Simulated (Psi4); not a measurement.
# OMP2/def2-TZVP (density fitting for correlation) run of GeH3Cl (chlorogermane)

What is the energy change on altering one bond length of GeH3Cl (chlorogermane) at OMP2/def2-TZVP (density fitting for correlation)? 

The calculation is run with Psi4 1.11.

1 further run of the same task is left out (it didn't finish).

## Step 1: The structure to begin with

GeH3Cl has 5 atoms, charge 0, and is taken as a singlet. As SMILES, `[Cl][GeH3]`. Geometry: relaxed at PBE0-D4/def2-TZVP.

Bond lengths: Cl1–Ge2 2.155 Å, Ge2–H3 1.532 Å, Ge2–H4 1.532 Å, Ge2–H5 1.532 Å. Angles: Cl1–Ge2–H3 107.1°, Cl1–Ge2–H4 107.1°, Cl1–Ge2–H5 107.1°, H3–Ge2–H4 111.7°, H3–Ge2–H5 111.7°, H4–Ge2–H5 111.7°.

## Step 2: The energy at OMP2/def2-TZVP (density fitting for correlation)

job.in reads:

```
memory 1.6 GB

molecule {
  Cl    -3.54474826    -0.04743213     1.21188136
  Ge     0.30575769    -0.02626719    -0.11451740
  H      0.30311207     1.24003828    -2.71761514
  H      1.16974047    -2.78488939    -0.26569549
  H      1.86043537     1.47946658     1.80790098
  units au
  symmetry c1
}

set basis def2-TZVP
set puream true
set e_convergence 1e-09
set d_convergence 1e-08
set scf_type pk
set num_frozen_docc 14

E, wfn = energy("omp2", return_wfn=True)
print_variables()
```

On the command line:

```
psi4 -n 1 job.in job.out
```

job.out:

```text
[...]
  Running in c1 symmetry.
[...]
  Nuclear repulsion =  176.393822154375727
[...]
  Multiplicity = 1
[...]
  Nalpha       = 26
  Nbeta        = 26
[...]
    Number of basis functions: 103
[...]
   @RHF iter   1: -2535.40232027081902   -2.76894e+00   2.64910e-02 ADIIS/DIIS
[...]
   @RHF iter  11: -2536.66235942331559   -1.81899e-11   9.17053e-09 DIIS
[...]
    Orbital Energies [Eh]
    ---------------------
    Doubly Occupied:
       1A   -405.269153     2A   -104.817083     3A    -52.176265
       4A    -46.264573     5A    -46.263562     6A    -46.263561
       7A    -10.546228     8A     -8.012903     9A     -8.011809
      10A     -8.011809    11A     -7.220861    12A     -5.198268
      13A     -5.195526    14A     -5.195526    15A     -1.674188
      16A     -1.671168    17A     -1.671168    18A     -1.666409
      19A     -1.666409    20A     -1.079329    21A     -0.740231
      22A     -0.518609    23A     -0.518598    24A     -0.506640
      25A     -0.443040    26A     -0.443035
[...]
  @RHF Final Energy: -2536.66235942331559
   => Energetics <=
    Nuclear Repulsion Energy =            176.3938221543757265
    One-Electron Energy =               -3884.0204584968273593
    Two-Electron Energy =                1170.9642769191364096
    Total Energy =                      -2536.6623594233151380
[...]
 Multipole Moments:
 ------------------------------------------------------------------------------------
     Multipole            Electronic (a.u.)      Nuclear  (a.u.)        Total (a.u.)
 ------------------------------------------------------------------------------------
 L = 1.  Multiply by 2.5417464519 to convert [e a0] to [Debye]
 Dipole X            :          2.4108992           -1.6106043            0.8002950
 Dipole Y            :          0.0131405           -0.0087801            0.0043604
 Dipole Z            :         -0.8307956            0.5550220           -0.2757736
 Magnitude           :                                                    0.8464881
[...]
	Warning: cc_lambda option is changed to TRUE
	For this residual convergence, default PCG convergence is:     1.00e-07
[...]
	DF-MP2 Total Energy (a.u.)         : -2537.10232881003685
[...]
	DF-MP2 Total Energy (a.u.)         : -2537.11288134737561
[...]
	DF-OMP2 Total Energy (a.u.)        : -2537.11288134738243
[...]
```

Run time: 83 s. Hardware: 1 thread of Intel Xeon Platinum 8259CL at 2.50GHz (Skylake/Cascade Lake), shared host; peak memory 0.45 GiB.

## Step 3: The distorted shape

calc.in reads:

```
memory 1.6 GB

molecule {
  Cl
  Ge 1 2.155134
  H 2 1.531843 1 107.11447
  H 2 1.531812 3 111.72742 1 117.00925
  H 2 3.3701 4 111.72076 3 -125.98986
  symmetry c1
}

set basis def2-TZVP
set reference rhf
set puream true
set e_convergence 1e-09
set d_convergence 1e-08
set scf_type pk
set num_frozen_docc 14

E = energy('omp2')
```

On the command line:

```
psi4 -i calc.in -o calc.out -n 1
```

calc.out:

```text
[...]
  Running in c1 symmetry.
[...]
  Nuclear repulsion =  169.187764244260507
[...]
  Multiplicity = 1
[...]
  Nalpha       = 26
  Nbeta        = 26
[...]
    Number of basis functions: 103
[...]
   @RHF iter   1: -2534.81858182979522   -2.58792e+00   2.73201e-02 ADIIS/DIIS
[...]
   @RHF iter  13: -2536.46717233531854   -2.72848e-12   3.33919e-09 DIIS
[...]
    Orbital Energies [Eh]
    ---------------------
    Doubly Occupied:
       1A   -405.331350     2A   -104.852355     3A    -52.236236
       4A    -46.324992     5A    -46.323762     6A    -46.322893
       7A    -10.580634     8A     -8.047199     9A     -8.046092
      10A     -8.046011    11A     -7.279094    12A     -5.255993
      13A     -5.253992    14A     -5.251833    15A     -1.731311
      16A     -1.729874    17A     -1.726846    18A     -1.724759
      19A     -1.723060    20A     -1.109100    21A     -0.746395
      22A     -0.551593    23A     -0.537146    24A     -0.495393
      25A     -0.473048    26A     -0.301285
[...]
  @RHF Final Energy: -2536.46717233531854
   => Energetics <=
    Nuclear Repulsion Energy =            169.1877642442605065
    One-Electron Energy =               -3867.3053824217818146
    Two-Electron Energy =                1161.6504458422027710
    Total Energy =                      -2536.4671723353185371
[...]
 Multipole Moments:
 ------------------------------------------------------------------------------------
     Multipole            Electronic (a.u.)      Nuclear  (a.u.)        Total (a.u.)
 ------------------------------------------------------------------------------------
 L = 1.  Multiply by 2.5417464519 to convert [e a0] to [Debye]
 Dipole X            :         -2.7208962            1.5289833           -1.1919130
 Dipole Y            :         -1.5709277            0.8827919           -0.6881357
 Dipole Z            :          1.4092016           -1.1601999            0.2490017
 Magnitude           :                                                    1.3986383
[...]
	Warning: cc_lambda option is changed to TRUE
	For this residual convergence, default PCG convergence is:     1.00e-07
[...]
	DF-MP2 Total Energy (a.u.)         : -2536.92950503357724
[...]
	DF-MP2 Total Energy (a.u.)         : -2536.94628021693370
[...]
	DF-OMP2 Total Energy (a.u.)        : -2536.94628021687549
[...]
```

It took 78 s on 1 thread of Intel Xeon Platinum 8259CL at 2.50GHz (Skylake/Cascade Lake), shared host; peak memory 0.45 GiB.

## Step 4: Results

At OMP2/def2-TZVP (density fitting for correlation), 14 core orbitals frozen:

| quantity | value |
| --- | --- |
| first shape: total energy | -2537.11288 Eh |
| first shape: HOMO energy (Hartree–Fock orbitals) | -12.06 eV |
| first shape: LUMO energy (Hartree–Fock orbitals) | 3.08 eV |
| first shape: HOMO–LUMO gap (Hartree–Fock orbitals) | 15.13 eV |
| first shape: correlation energy (14 core orbitals frozen) | -450.5 mEh |
| distorted shape: total energy | -2536.94628 Eh |
| distorted shape: HOMO energy (Hartree–Fock orbitals) | -8.20 eV |
| distorted shape: LUMO energy (Hartree–Fock orbitals) | -1.62 eV |
| distorted shape: HOMO–LUMO gap (Hartree–Fock orbitals) | 6.58 eV |
| distorted shape: correlation energy (14 core orbitals frozen) | -479.1 mEh |
| energy change with the Ge2–H5 bond stretched from 1.532 to 3.370 Å | 4.533 eV |

**Reading.** One bond (distorted shape) is far stretched, which a spin-restricted single reference describes badly; perturbation theory on it can break down and give far too much correlation. With the Ge2–H5 bond stretched from 1.532 to 3.370 Å the energy rises by 4.53 eV (105 kcal/mol). The first shape isn't relaxed at this level, so the change isn't measured from a minimum. A restricted reference can't describe the breaking bond well at this length.
